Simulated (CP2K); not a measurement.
# C2H6FNSi (SMILES C=C(F)[SiH2]N): PM6

What is the vertical singlet–triplet gap of C2H6FNSi at PM6? 

The calculation is run with CP2K 2026.2.

6 further runs of the same task are left out: 1 that didn't finish, 5 set aside as unsound or not needed.

## Step 1: The structure to begin with

The species is C2H6FNSi (11 atoms), meant as a singlet with charge 0. As SMILES, `C=C(F)[SiH2]N`. The coordinates come from a GFN2-xTB relaxation. This is one conformer, not always the lowest.

Bond lengths: C1–C2 1.322 Å, C2–F3 1.366 Å, C2–Si4 1.909 Å, Si4–N5 1.721 Å, C1–H6 1.074 Å, C1–H7 1.078 Å, Si4–H8 1.460 Å, Si4–H9 1.460 Å, N5–H10 1.008 Å, N5–H11 1.007 Å. Some angles: C1–C2–F3 117.5°, C1–C2–Si4 129.1°, F3–C2–Si4 113.3°, C2–Si4–N5 114.1°, C2–C1–H6 119.9°, C2–C1–H7 122.5°, C2–Si4–H8 107.7°, C2–Si4–H9 106.8°, N5–Si4–H8 105.9°, N5–Si4–H9 106.7°.

## Step 2: Energy and gradient at PM6

job.inp reads:

```
&GLOBAL
   PROJECT_NAME job
   RUN_TYPE ENERGY_FORCE
   PRINT_LEVEL MEDIUM
&END GLOBAL

&FORCE_EVAL
   METHOD QS
   &DFT
      CHARGE 0
      MULTIPLICITY 1
      # Quickstep
      &QS
         METHOD PM6
         EPS_DEFAULT 1.0E-10
         &SE
            &COULOMB
               CUTOFF [angstrom] 50
               RC_RANGE [angstrom] 0
            &END COULOMB
            &EXCHANGE
               CUTOFF [angstrom] 50
               RC_RANGE [angstrom] 0
            &END EXCHANGE
         &END SE
      &END QS
      &POISSON
         PERIODIC NONE
         POISSON_SOLVER ANALYTIC
      &END POISSON
      # SCF settings
      &SCF
         SCF_GUESS ATOMIC
         EPS_SCF 1.0E-07
         MAX_SCF 100
         ADDED_MOS 8
         &DIAGONALIZATION
            ALGORITHM STANDARD
         &END DIAGONALIZATION
         &MIXING
            METHOD DIRECT_P_MIXING
            ALPHA 0.4
         &END MIXING
      &END SCF
      # extra output
      &PRINT
         &MOMENTS
            PERIODIC F
            REFERENCE COM
            MAX_MOMENT 1
         &END MOMENTS
         &MO ON
            ENERGIES T
            OCCUPATION_NUMBERS T
            NDIGITS 6
            &EACH
               QS_SCF 0
            &END EACH
            ADD_LAST NUMERIC
         &END MO
         &HIRSHFELD OFF
         &END HIRSHFELD
      &END PRINT
   &END DFT
   &SUBSYS
      # vacuum box
      &CELL
         ABC [angstrom] 14.1 13.8 13.4
         PERIODIC NONE
      &END CELL
      &COORD
         UNIT bohr
         C      2.3782392     2.4350255     1.9103619
         C      1.6567607     0.2208901     1.0066571
         F      3.5002452    -1.5023890     0.4595058
         Si    -1.6685148    -0.9567494     0.2554532
         N     -2.1914209    -1.5293176    -2.9024115
         H      0.9893094     3.8434006     2.3643497
         H      4.3353341     2.9025815     2.2308028
         H     -2.0078340    -3.3818539     1.5284294
         H     -3.4106344     1.0513869     0.9950164
         H     -1.3313498    -3.0157005    -3.7279572
         H     -2.2501158    -0.0672743    -4.1201888
      &END COORD
      &TOPOLOGY
         &CENTER_COORDINATES
         &END CENTER_COORDINATES
      &END TOPOLOGY
   &END SUBSYS
   # extra output
   &PRINT
      &FORCES ON
      &END FORCES
   &END PRINT
&END FORCE_EVAL
```

On the command line:

```
$ OMP_NUM_THREADS=1 cp2k.psmp -i job.inp > job.out 2>&1
```

Log:

```text
CP2K| version string:                                       CP2K version 2026.2
[...]
 GLOBAL| Method name                                                        CP2K
[...]
 GLOBAL| Run type                                                   ENERGY_FORCE
[...]
                             - Atoms:                                         11
[...]
                             - Spherical basis functions:                     31
[...]
 Number of electrons:                                                         30
[...]
     1 P_Mix/Diag. 0.40E+00    0.0     0.74670880       -31.4626693915 -3.15E+01
[...]
    19 DIIS/Diag.  0.89E-07    0.0     0.00000009       -38.6022843300 -5.19E-13
  *** SCF run converged in    19 steps ***
  Core-core repulsion energy [eV]:                           2036.76852085473388
  Core Hamiltonian energy [eV]:                             -1713.86080697786474
  Two-electron integral energy [eV]:                        -2746.65858103834171
  Electronic energy [eV]:                                   -3087.19009749703537
  Total energy [eV]:                                        -1050.42157664230172
  Atomic reference energy [eV]:                              1048.21885079421577
  Heat of formation [kcal/mol]:                               -50.79606880490893
[...]
 SE_DIPOLE| Moment [Debye]          0.67941043      -0.91599530       1.24263659
 SE_DIPOLE| Derivative [a.u.]       0.00000000       0.00000000       0.00000000
 ENERGY| Total FORCE_EVAL ( QS ) energy [hartree]            -38.602284329953861
 FORCES| Atomic forces [hartree/bohr]
 FORCES|   Atom     x               y               z               |f|
 FORCES|      1  2.83548537E-03  2.97489620E-03  2.15742405E-03   4.64160136E-03
 FORCES|      2 -1.04840096E-02 -2.93031355E-02 -1.35560688E-02   3.39463579E-02
 FORCES|      3 -6.82587591E-03  9.01297594E-03  3.12234817E-03   1.17292530E-02
 FORCES|      4  8.60864010E-03  2.39136990E-03  9.80519796E-03   1.32653399E-02
 FORCES|      5  1.42837793E-02  5.48271739E-03 -3.80947022E-05   1.52999344E-02
 FORCES|      6  1.47178909E-03  8.45482592E-03  3.04224604E-03   9.10524604E-03
 FORCES|      7  1.34345915E-03  5.28590002E-03  2.45475643E-03   5.98092389E-03
 FORCES|      8 -6.25883899E-04  1.19139832E-04  3.51490678E-03   3.57218345E-03
 FORCES|      9 -3.04824593E-04  8.30072826E-04  2.92577077E-03   3.05648058E-03
 FORCES|     10 -4.29814729E-03 -5.01631828E-03 -6.21249719E-03   9.06822147E-03
 FORCES|     11 -6.00441170E-03 -2.32444234E-04 -7.21598946E-03   9.39028722E-03
 FORCES| Sum    -4.09394740E-16  1.41553436E-15  3.60822483E-16
 FORCES| Total atomic force                                       1.51708089E-15
[...]
```

Wall time 0.42 s (1 thread of Arm Neoverse N1, shared host); peak memory 0.14 GiB.

## Step 3: The triplet

gas.inp reads:

```
&GLOBAL
  PROJECT gas
  RUN_TYPE ENERGY_FORCE
  PRINT_LEVEL MEDIUM
&END

&FORCE_EVAL
  METHOD QS
  &DFT
    MULTIPLICITY 3
    SPIN_POLARIZED T
    ! Quickstep
    &QS
      METHOD PM6
      EPS_DEFAULT 1.0E-10
      &SE
        &COULOMB
          CUTOFF [angstrom] 50
          RC_RANGE [angstrom] 0
        &END
        &EXCHANGE
          CUTOFF [angstrom] 50
          RC_RANGE [angstrom] 0
        &END
      &END
    &END
    &POISSON
      PERIODIC NONE
      POISSON_SOLVER ANALYTIC
    &END
    &SCF
      SCF_GUESS ATOMIC
      EPS_SCF 1.0E-07
      MAX_SCF 150
      &DIAGONALIZATION
        ALGORITHM STANDARD
      &END
      &MIXING
        METHOD DIRECT_P_MIXING
        ALPHA 0.4
      &END
    &END
    &PRINT
      &MOMENTS
        PERIODIC F
        REFERENCE COM
        MAX_MOMENT 1
      &END
      &MO ON
        ENERGIES T
        OCCUPATION_NUMBERS T
        NDIGITS 6
        &EACH
          QS_SCF 0
        &END
        ADD_LAST NUMERIC
      &END
      &HIRSHFELD OFF
      &END
    &END
  &END
  &SUBSYS
    &CELL
      ABC 14.1 13.8 13.4
      PERIODIC NONE
    &END
    &COORD
      UNIT bohr
      C      2.3782392     2.4350255     1.9103619
      C      1.6567607     0.2208901     1.0066571
      F      3.5002452    -1.5023890     0.4595058
      Si    -1.6685148    -0.9567494     0.2554532
      N     -2.1914209    -1.5293176    -2.9024115
      H      0.9893094     3.8434006     2.3643497
      H      4.3353341     2.9025815     2.2308028
      H     -2.0078340    -3.3818539     1.5284294
      H     -3.4106344     1.0513869     0.9950164
      H     -1.3313498    -3.0157005    -3.7279572
      H     -2.2501158    -0.0672743    -4.1201888
    &END
    &TOPOLOGY
      &CENTER_COORDINATES
      &END
    &END
  &END
  &PRINT
    &FORCES ON
    &END
  &END
&END
```

On the command line:

```
$ OMP_NUM_THREADS=1 cp2k.psmp -i gas.inp > gas.out 2>&1
```

Log:

```text
CP2K| version string:                                       CP2K version 2026.2
[...]
 GLOBAL| Method name                                                        CP2K
[...]
 GLOBAL| Run type                                                   ENERGY_FORCE
[...]
                             - Atoms:                                         11
[...]
                             - Spherical basis functions:                     31
[...]
 Number of electrons:                                                         16
[...]
     1 P_Mix/Diag. 0.40E+00    0.0     0.37038208       -31.4626693915 -3.15E+01
[...]
    27 DIIS/Diag.  0.71E-07    0.0     0.00000009       -38.5123675004  2.91E-13
  *** SCF run converged in    27 steps ***
  Core-core repulsion energy [eV]:                           2036.76852085473388
  Core Hamiltonian energy [eV]:                             -1708.81263204967945
  Two-electron integral energy [eV]:                        -2751.86140816746592
  Electronic energy [eV]:                                   -3084.74333613341241
  Total energy [eV]:                                        -1047.97481527867853
  Atomic reference energy [eV]:                              1048.21885079421577
  Heat of formation [kcal/mol]:                                 5.62759312460329
[...]
 SE_DIPOLE| Moment [Debye]          0.31683780      -1.16909900       1.12653013
 SE_DIPOLE| Derivative [a.u.]       0.00000000       0.00000000       0.00000000
 ENERGY| Total FORCE_EVAL ( QS ) energy [hartree]            -38.512367500419742
 FORCES| Atomic forces [hartree/bohr]
 FORCES|   Atom     x               y               z               |f|
 FORCES|      1  5.22732206E-02  1.41161709E-01  5.86221553E-02   1.61541558E-01
 FORCES|      2 -5.55052745E-02 -1.77379290E-01 -7.28622430E-02   1.99632548E-01
 FORCES|      3 -1.46904955E-02  1.86977190E-02  6.69244117E-03   2.47023101E-02
 FORCES|      4  1.26068032E-02  2.85808972E-03  9.19661046E-03   1.58643565E-02
 FORCES|      5  1.36718475E-02  5.19977821E-03 -4.92246298E-04   1.46355531E-02
 FORCES|      6  5.79618634E-04  8.25127138E-03  3.63311538E-03   9.03432147E-03
 FORCES|      7  2.05174301E-03  5.41997761E-03  1.74513479E-03   6.05237987E-03
 FORCES|      8 -5.22764734E-04  1.07264623E-04  3.63527323E-03   3.67423463E-03
 FORCES|      9 -3.40970266E-04  8.15745392E-04  2.91712107E-03   3.04816283E-03
 FORCES|     10 -4.23365499E-03 -4.84607963E-03 -6.08008687E-03   8.85300958E-03
 FORCES|     11 -5.89007286E-03 -2.86185953E-04 -7.00727523E-03   9.15842601E-03
 FORCES| Sum    -2.56739074E-16  5.55111512E-16  2.77555756E-17
 FORCES| Total atomic force                                       6.12236977E-16
[...]
```

It took 0.46 s on 1 thread of Arm Neoverse N1, shared host; peak memory 0.14 GiB.

## Step 4: Outcome

Level: PM6.

| quantity | value |
| --- | --- |
| singlet: total energy | -38.60228 Eh |
| singlet: dipole moment | 1.69 D |
| singlet: HOMO energy | -10.21 eV |
| singlet: LUMO energy | -0.19 eV |
| singlet: HOMO–LUMO gap | 10.02 eV |
| singlet: heat of formation at this unrelaxed shape | -50.8 kcal/mol |
| singlet: largest force on an atom | 1.746 eV/Å |
| triplet: total energy | -38.51237 Eh |
| triplet: dipole moment | 1.65 D |
| triplet: HOMO energy (highest over α and β) | -7.99 eV |
| triplet: heat of formation at this unrelaxed shape | 5.6 kcal/mol |
| triplet: largest force on an atom | 10.266 eV/Å |
| vertical energy of the triplet above the singlet | 2.447 eV |

What this shows: At this shape the triplet lies 2.45 eV (56 kcal/mol) above the singlet. The largest force (singlet) is 1.75 eV/Å: the shape isn't a stationary point for this species at this level.
